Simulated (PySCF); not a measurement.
**BF3OEt2: NMR shifts in solvents**

Aim: compute the NMR shifts of BF3OEt2 (`CC[O+](CC)[B-](F)(F)F`), and see what a dielectric continuum does where one was used.

Computed with PySCF 2.14.0, with density-fitted response routines of our own, on a single molecule, in the gas phase or a continuum. Atoms are numbered from 0 throughout.

### 1 Starting geometry

19 atoms, charge 0, multiplicity 1; geometry from: PBE0-D3(BJ)/def2-SVP.

Bonds of the start (Å): C0–C1 1.51, C1–O2 1.44, O2–C3 1.44, C3–C4 1.51, O2–B5 1.65, B5–F6 1.36, B5–F7 1.36, B5–F8 1.36, C0–H9 1.10, C0–H10 1.10, C0–H11 1.10, C1–H12 1.10, C1–H13 1.10, C3–H14 1.10, C3–H15 1.10, C4–H16 1.10, C4–H17 1.10, C4–H18 1.10.

### 2 NMR shieldings: PBE0/pcSseg-1 in chloroform

What the job is given:

```
{"job": {"kind": "nmr", "xc": "PBE0", "basis": "pcSseg-1", "solvent": "chloroform", "pop": false}, "charge": 0, "multiplicity": 1}
C      2.038776    -0.715004    -1.083754
C      1.106146    -0.578762     0.091555
O      0.067664     0.373743    -0.194041
C     -1.192443    -0.128763    -0.667230
C     -2.090129    -0.580121     0.458257
B      0.124145     1.792987     0.654735
F     -0.030094     1.410564     1.952897
F     -0.918756     2.490531     0.137666
F      1.361268     2.263133     0.356013
H      2.843301    -1.425371    -0.842181
H      1.515791    -1.085113    -1.978485
H      2.488837     0.260150    -1.315587
H      0.627896    -1.531747     0.366058
H      1.622668    -0.198756     0.982050
H     -1.637520     0.701321    -1.228906
H     -0.963166    -0.940938    -1.373999
H     -2.323651     0.259916     1.125718
H     -3.031440    -0.968540     0.041798
H     -1.628894    -1.380712     1.055604
```

Level: GIAO PBE0/pcSseg-1 NMR shielding, non-relativistic, IEF-PCM chloroform.

The program printed:

```text
coarse grid: 15976 points
cycle   1  E = -557.4173916380  dE =  8.631e-01  |g| = 8.522e-01  |ddm| = 3.544e+00
cycle   2  E = -557.3658416124  dE =  5.155e-02  |g| = 1.077e+00  |ddm| = 9.456e-01
cycle   3  E = -557.5339291812  dE = -1.681e-01  |g| = 4.292e-02  |ddm| = 5.055e-01
cycle   4  E = -557.5341744135  dE = -2.452e-04  |g| = 2.508e-02  |ddm| = 4.157e-02
cycle   5  E = -557.5343064744  dE = -1.321e-04  |g| = 4.643e-03  |ddm| = 1.760e-02
cycle   6  E = -557.5343095757  dE = -3.101e-06  |g| = 2.158e-03  |ddm| = 3.652e-03
final grid: 155784 points
cycle   7  E = -557.6095848265  dE = -7.718e-05  |g| = 1.077e-02  |ddm| = 2.763e-02
cycle   8  E = -557.6095685225  dE =  1.630e-05  |g| = 1.460e-02  |ddm| = 1.320e-02
cycle   9  E = -557.6096064913  dE = -3.797e-05  |g| = 1.485e-03  |ddm| = 7.673e-03
cycle  10  E = -557.6096069284  dE = -4.371e-07  |g| = 2.527e-04  |ddm| = 1.213e-03
cycle  11  E = -557.6096069427  dE = -1.429e-08  |g| = 5.391e-05  |ddm| = 2.064e-04
cycle  12  E = -557.6096069433  dE = -5.532e-10  |g| = 9.611e-06  |ddm| = 4.625e-05
converged SCF energy = -557.6096069433

GIAO shielding tensors (ppm)
atom      isotropic    diamagn.    paramagn.     s11        s22        s33       span
  0 C      169.884     247.799     -77.914    151.481    172.764    185.408     33.927
  1 C      117.510     248.743    -131.233     83.460     98.331    170.737     87.277
  2 O      261.693     409.256    -147.563    214.873    254.766    315.440    100.567
  3 C      116.458     247.353    -130.896     80.755     98.313    170.305     89.550
  4 C      171.987     249.922     -77.935    154.851    176.768    184.342     29.490
  5 B      101.197     192.760     -91.564     90.306    105.506    107.778     17.471
  6 F      337.715     472.321    -134.606    284.377    342.704    386.064    101.687
  7 F      341.768     470.985    -129.217    306.799    338.277    380.228     73.428
  8 F      338.667     470.749    -132.082    280.761    342.744    392.495    111.734
  9 H       30.222      27.713       2.509     25.968     26.629     38.069     12.101
 10 H       29.767      30.057      -0.291     25.265     28.851     35.184      9.919
 11 H       29.761      29.744       0.016     24.826     29.546     34.910     10.084
 12 H       27.638      32.905      -5.267     22.280     28.634     32.000      9.720
 13 H       27.151      32.431      -5.281     22.311     28.013     31.128      8.817
 14 H       26.936      31.353      -4.418     22.792     26.256     31.759      8.967
 15 H       27.582      32.050      -4.468     21.840     28.310     32.595     10.755
 16 H       29.668      30.454      -0.786     24.718     30.156     34.129      9.411
 17 H       30.349      28.007       2.342     26.004     26.658     38.384     12.381
 18 H       29.787      31.169      -1.382     25.583     29.027     34.750      9.166
```

Run time: 27 s. Hardware: 1 thread, shared host.

Shifts follow as δ = σ(reference) − σ, with reference shieldings (ppm) from runs at the same level and on the same kind of geometry: 1H TMS 31.25, 13C TMS 185.2, 19F CFCl3 179.6, 17O H2O 341.0, 11B BF3·OEt2 101.2. The references are single molecules in the same continuum, so shifts against H2O, NH3, PH3, H3PO4 or CFCl3 are not on the usual liquid scales and can be off by tens of ppm. Atoms listed in one row are averaged.

```tsv
atoms	environment	σ (ppm)	δ (ppm)
C1, C3	sp3 CH2 bonded to O	117.0	68.2
C0, C4	methyl carbon	170.9	14.2
H12, H13, H14, H15	hydrogen on an sp3 CH2 bonded to O	27.33	3.92
H9, H10, H11, H16, H17, H18	hydrogen on a methyl carbon	29.93	1.32
O2	donor oxygen of a Lewis adduct	261.7	79.3
B5	boron bonded to 3 F, O	101.2	0.0
F6, F7, F8	fluorine bonded to B	339.4	-159.8
```

### 3 Shielding tensors: PBE0/pcSseg-1 in dimethylsulfoxide

Settings changed since step 2:

```diff
@@ -1,2 +1,2 @@
-{"job": {"kind": "nmr", "xc": "PBE0", "basis": "pcSseg-1", "solvent": "chloroform", "pop": false}, "charge": 0, "multiplicity": 1}
+{"job": {"kind": "nmr", "xc": "PBE0", "basis": "pcSseg-1", "solvent": "dimethylsulfoxide", "pop": false}, "charge": 0, "multiplicity": 1}
 C      2.038776    -0.715004    -1.083754
```

With the program's defaults for keys left out, this is: GIAO PBE0/pcSseg-1 NMR shielding, non-relativistic, IEF-PCM dimethylsulfoxide.

The program printed:

```text
coarse grid: 15976 points
cycle   1  E = -557.4221812706  dE =  8.585e-01  |g| = 8.504e-01  |ddm| = 3.544e+00
cycle   2  E = -557.3715034366  dE =  5.068e-02  |g| = 1.071e+00  |ddm| = 9.282e-01
cycle   3  E = -557.5376991987  dE = -1.662e-01  |g| = 4.226e-02  |ddm| = 4.986e-01
cycle   4  E = -557.5379360245  dE = -2.368e-04  |g| = 2.461e-02  |ddm| = 4.022e-02
cycle   5  E = -557.5380633781  dE = -1.274e-04  |g| = 4.403e-03  |ddm| = 1.705e-02
cycle   6  E = -557.5380661710  dE = -2.793e-06  |g| = 2.083e-03  |ddm| = 3.434e-03
final grid: 155784 points
cycle   7  E = -557.6133168523  dE = -7.707e-05  |g| = 1.087e-02  |ddm| = 2.760e-02
cycle   8  E = -557.6133003147  dE =  1.654e-05  |g| = 1.473e-02  |ddm| = 1.326e-02
cycle   9  E = -557.6133388918  dE = -3.858e-05  |g| = 1.484e-03  |ddm| = 7.699e-03
cycle  10  E = -557.6133393288  dE = -4.370e-07  |g| = 2.478e-04  |ddm| = 1.193e-03
cycle  11  E = -557.6133393426  dE = -1.382e-08  |g| = 5.248e-05  |ddm| = 2.015e-04
cycle  12  E = -557.6133393431  dE = -5.214e-10  |g| = 9.193e-06  |ddm| = 4.426e-05
converged SCF energy = -557.6133393431

GIAO shielding tensors (ppm)
atom      isotropic    diamagn.    paramagn.     s11        s22        s33       span
  0 C      169.904     247.863     -77.959    151.427    172.694    185.592     34.165
  1 C      117.391     248.795    -131.405     83.024     98.120    171.028     88.004
  2 O      261.708     409.413    -147.705    215.215    254.061    315.846    100.632
  3 C      116.366     247.326    -130.959     80.367     98.075    170.657     90.290
  4 C      172.031     250.059     -78.028    154.863    176.648    184.582     29.719
  5 B      101.359     192.828     -91.469     90.595    105.661    107.822     17.227
  6 F      338.524     472.395    -133.871    286.327    342.662    386.582    100.254
  7 F      342.239     471.044    -128.805    308.129    338.036    380.551     72.423
  8 F      339.448     470.842    -131.394    282.593    342.685    393.066    110.473
  9 H       30.158      27.657       2.501     25.895     26.543     38.035     12.140
 10 H       29.668      29.976      -0.308     25.154     28.735     35.114      9.960
 11 H       29.883      29.875       0.008     24.965     29.692     34.991     10.025
 12 H       27.480      32.706      -5.226     22.123     28.456     31.862      9.739
 13 H       27.198      32.493      -5.294     22.337     28.029     31.229      8.892
 14 H       26.965      31.383      -4.418     22.804     26.272     31.819      9.016
 15 H       27.416      31.829      -4.413     21.683     28.105     32.461     10.778
 16 H       29.821      30.625      -0.805     24.909     30.335     34.218      9.309
 17 H       30.269      27.950       2.318     25.906     26.556     38.344     12.438
 18 H       29.707      31.123      -1.416     25.497     28.925     34.698      9.201
```

Wall time 26 s (1 thread, shared host).

In short: δ C1 68.6, C0 14.5, O2 81.4, B5 0.0, H12 3.97, H9 1.32 ppm (means over like atoms).

### 4 NMR shieldings: PBE0/pcSseg-1 in water

Settings changed since step 3:

```diff
@@ -1,2 +1,2 @@
-{"job": {"kind": "nmr", "xc": "PBE0", "basis": "pcSseg-1", "solvent": "dimethylsulfoxide", "pop": false}, "charge": 0, "multiplicity": 1}
+{"job": {"kind": "nmr", "xc": "PBE0", "basis": "pcSseg-1", "solvent": "water", "pop": false}, "charge": 0, "multiplicity": 1}
 C      2.038776    -0.715004    -1.083754
```

Level: GIAO PBE0/pcSseg-1 NMR shielding, non-relativistic, IEF-PCM water.

The program printed:

```text
coarse grid: 15976 points
cycle   1  E = -557.4224131055  dE =  8.582e-01  |g| = 8.503e-01  |ddm| = 3.544e+00
cycle   2  E = -557.3717804983  dE =  5.063e-02  |g| = 1.071e+00  |ddm| = 9.275e-01
cycle   3  E = -557.5378890485  dE = -1.661e-01  |g| = 4.223e-02  |ddm| = 4.983e-01
cycle   4  E = -557.5381255525  dE = -2.365e-04  |g| = 2.458e-02  |ddm| = 4.017e-02
cycle   5  E = -557.5382526958  dE = -1.271e-04  |g| = 4.391e-03  |ddm| = 1.702e-02
cycle   6  E = -557.5382554754  dE = -2.780e-06  |g| = 2.079e-03  |ddm| = 3.425e-03
final grid: 155784 points
cycle   7  E = -557.6135048734  dE = -7.706e-05  |g| = 1.087e-02  |ddm| = 2.760e-02
cycle   8  E = -557.6134883232  dE =  1.655e-05  |g| = 1.474e-02  |ddm| = 1.327e-02
cycle   9  E = -557.6135269332  dE = -3.861e-05  |g| = 1.484e-03  |ddm| = 7.701e-03
cycle  10  E = -557.6135273702  dE = -4.370e-07  |g| = 2.476e-04  |ddm| = 1.192e-03
cycle  11  E = -557.6135273840  dE = -1.380e-08  |g| = 5.242e-05  |ddm| = 2.014e-04
cycle  12  E = -557.6135273845  dE = -5.198e-10  |g| = 9.177e-06  |ddm| = 4.420e-05
converged SCF energy = -557.6135273845

GIAO shielding tensors (ppm)
atom      isotropic    diamagn.    paramagn.     s11        s22        s33       span
  0 C      169.905     247.867     -77.962    151.424    172.689    185.602     34.178
  1 C      117.385     248.798    -131.412     83.003     98.109    171.044     88.041
  2 O      261.707     409.420    -147.713    215.232    254.022    315.866    100.634
  3 C      116.363     247.324    -130.962     80.348     98.064    170.676     90.328
  4 C      172.033     250.066     -78.033    154.864    176.640    184.595     29.731
  5 B      101.367     192.832     -91.465     90.609    105.669    107.824     17.215
  6 F      338.563     472.398    -133.835    286.423    342.659    386.606    100.183
  7 F      342.261     471.046    -128.786    308.194    338.022    380.566     72.372
  8 F      339.487     470.847    -131.360    282.683    342.683    393.094    110.412
  9 H       30.154      27.654       2.500     25.891     26.539     38.033     12.142
 10 H       29.662      29.971      -0.309     25.148     28.728     35.110      9.962
 11 H       29.890      29.883       0.007     24.973     29.701     34.995     10.022
 12 H       27.471      32.695      -5.224     22.114     28.446     31.854      9.740
 13 H       27.201      32.496      -5.295     22.338     28.030     31.235      8.896
 14 H       26.967      31.385      -4.418     22.805     26.273     31.823      9.018
 15 H       27.407      31.817      -4.410     21.674     28.094     32.454     10.780
 16 H       29.829      30.635      -0.806     24.919     30.345     34.223      9.304
 17 H       30.265      27.948       2.317     25.901     26.551     38.342     12.441
 18 H       29.702      31.120      -1.418     25.492     28.920     34.695      9.203
```

It took 27 s on 1 thread, shared host.

Key values: δ C1 68.6, C0 14.5, O2 81.5, B5 0.0, H12 3.98, H9 1.32 ppm (means over like atoms).

### 5 NMR shieldings: PBE0/pcSseg-1 in acetonitrile

Settings changed since step 4:

```diff
@@ -1,2 +1,2 @@
-{"job": {"kind": "nmr", "xc": "PBE0", "basis": "pcSseg-1", "solvent": "water", "pop": false}, "charge": 0, "multiplicity": 1}
+{"job": {"kind": "nmr", "xc": "PBE0", "basis": "pcSseg-1", "solvent": "acetonitrile", "pop": false}, "charge": 0, "multiplicity": 1}
 C      2.038776    -0.715004    -1.083754
```

Level: GIAO PBE0/pcSseg-1 NMR shielding, non-relativistic, IEF-PCM acetonitrile.

The program printed:

```text
coarse grid: 15976 points
cycle   1  E = -557.4220025074  dE =  8.586e-01  |g| = 8.505e-01  |ddm| = 3.544e+00
cycle   2  E = -557.3712900647  dE =  5.071e-02  |g| = 1.071e+00  |ddm| = 9.288e-01
cycle   3  E = -557.5375533259  dE = -1.663e-01  |g| = 4.228e-02  |ddm| = 4.988e-01
cycle   4  E = -557.5377904055  dE = -2.371e-04  |g| = 2.462e-02  |ddm| = 4.026e-02
cycle   5  E = -557.5379179228  dE = -1.275e-04  |g| = 4.411e-03  |ddm| = 1.707e-02
cycle   6  E = -557.5379207262  dE = -2.803e-06  |g| = 2.086e-03  |ddm| = 3.442e-03
final grid: 155784 points
cycle   7  E = -557.6131723904  dE = -7.708e-05  |g| = 1.087e-02  |ddm| = 2.761e-02
cycle   8  E = -557.6131558623  dE =  1.653e-05  |g| = 1.472e-02  |ddm| = 1.326e-02
cycle   9  E = -557.6131944143  dE = -3.855e-05  |g| = 1.484e-03  |ddm| = 7.698e-03
cycle  10  E = -557.6131948512  dE = -4.369e-07  |g| = 2.480e-04  |ddm| = 1.193e-03
cycle  11  E = -557.6131948651  dE = -1.384e-08  |g| = 5.253e-05  |ddm| = 2.016e-04
cycle  12  E = -557.6131948656  dE = -5.209e-10  |g| = 9.206e-06  |ddm| = 4.431e-05
converged SCF energy = -557.6131948656

GIAO shielding tensors (ppm)
atom      isotropic    diamagn.    paramagn.     s11        s22        s33       span
  0 C      169.904     247.860     -77.956    151.430    172.698    185.584     34.155
  1 C      117.395     248.793    -131.399     83.040     98.128    171.016     87.976
  2 O      261.708     409.407    -147.699    215.202    254.092    315.831    100.630
  3 C      116.369     247.327    -130.958     80.381     98.085    170.642     90.261
  4 C      172.030     250.054     -78.024    154.863    176.654    184.572     29.710
  5 B      101.353     192.825     -91.472     90.584    105.656    107.820     17.236
  6 F      338.494     472.392    -133.898    286.253    342.665    386.563    100.310
  7 F      342.222     471.041    -128.820    308.078    338.046    380.540     72.462
  8 F      339.418     470.838    -131.420    282.524    342.687    393.044    110.520
  9 H       30.160      27.659       2.501     25.898     26.547     38.036     12.139
 10 H       29.672      29.979      -0.307     25.159     28.740     35.117      9.958
 11 H       29.878      29.869       0.008     24.959     29.686     34.987     10.028
 12 H       27.487      32.715      -5.228     22.129     28.463     31.867      9.738
 13 H       27.196      32.490      -5.294     22.336     28.028     31.225      8.889
 14 H       26.964      31.381      -4.418     22.803     26.271     31.817      9.014
 15 H       27.423      31.839      -4.415     21.689     28.114     32.467     10.777
 16 H       29.814      30.618      -0.804     24.900     30.328     34.214      9.314
 17 H       30.272      27.953       2.319     25.910     26.560     38.346     12.436
 18 H       29.710      31.125      -1.415     25.501     28.930     34.700      9.200
```

Run time: 27 s. Hardware: 1 thread, shared host.

Key values: δ C1 68.6, C0 14.5, O2 81.3, B5 0.0, H12 3.97, H9 1.32 ppm (means over like atoms).

(Part 1 of 3 ends here.)
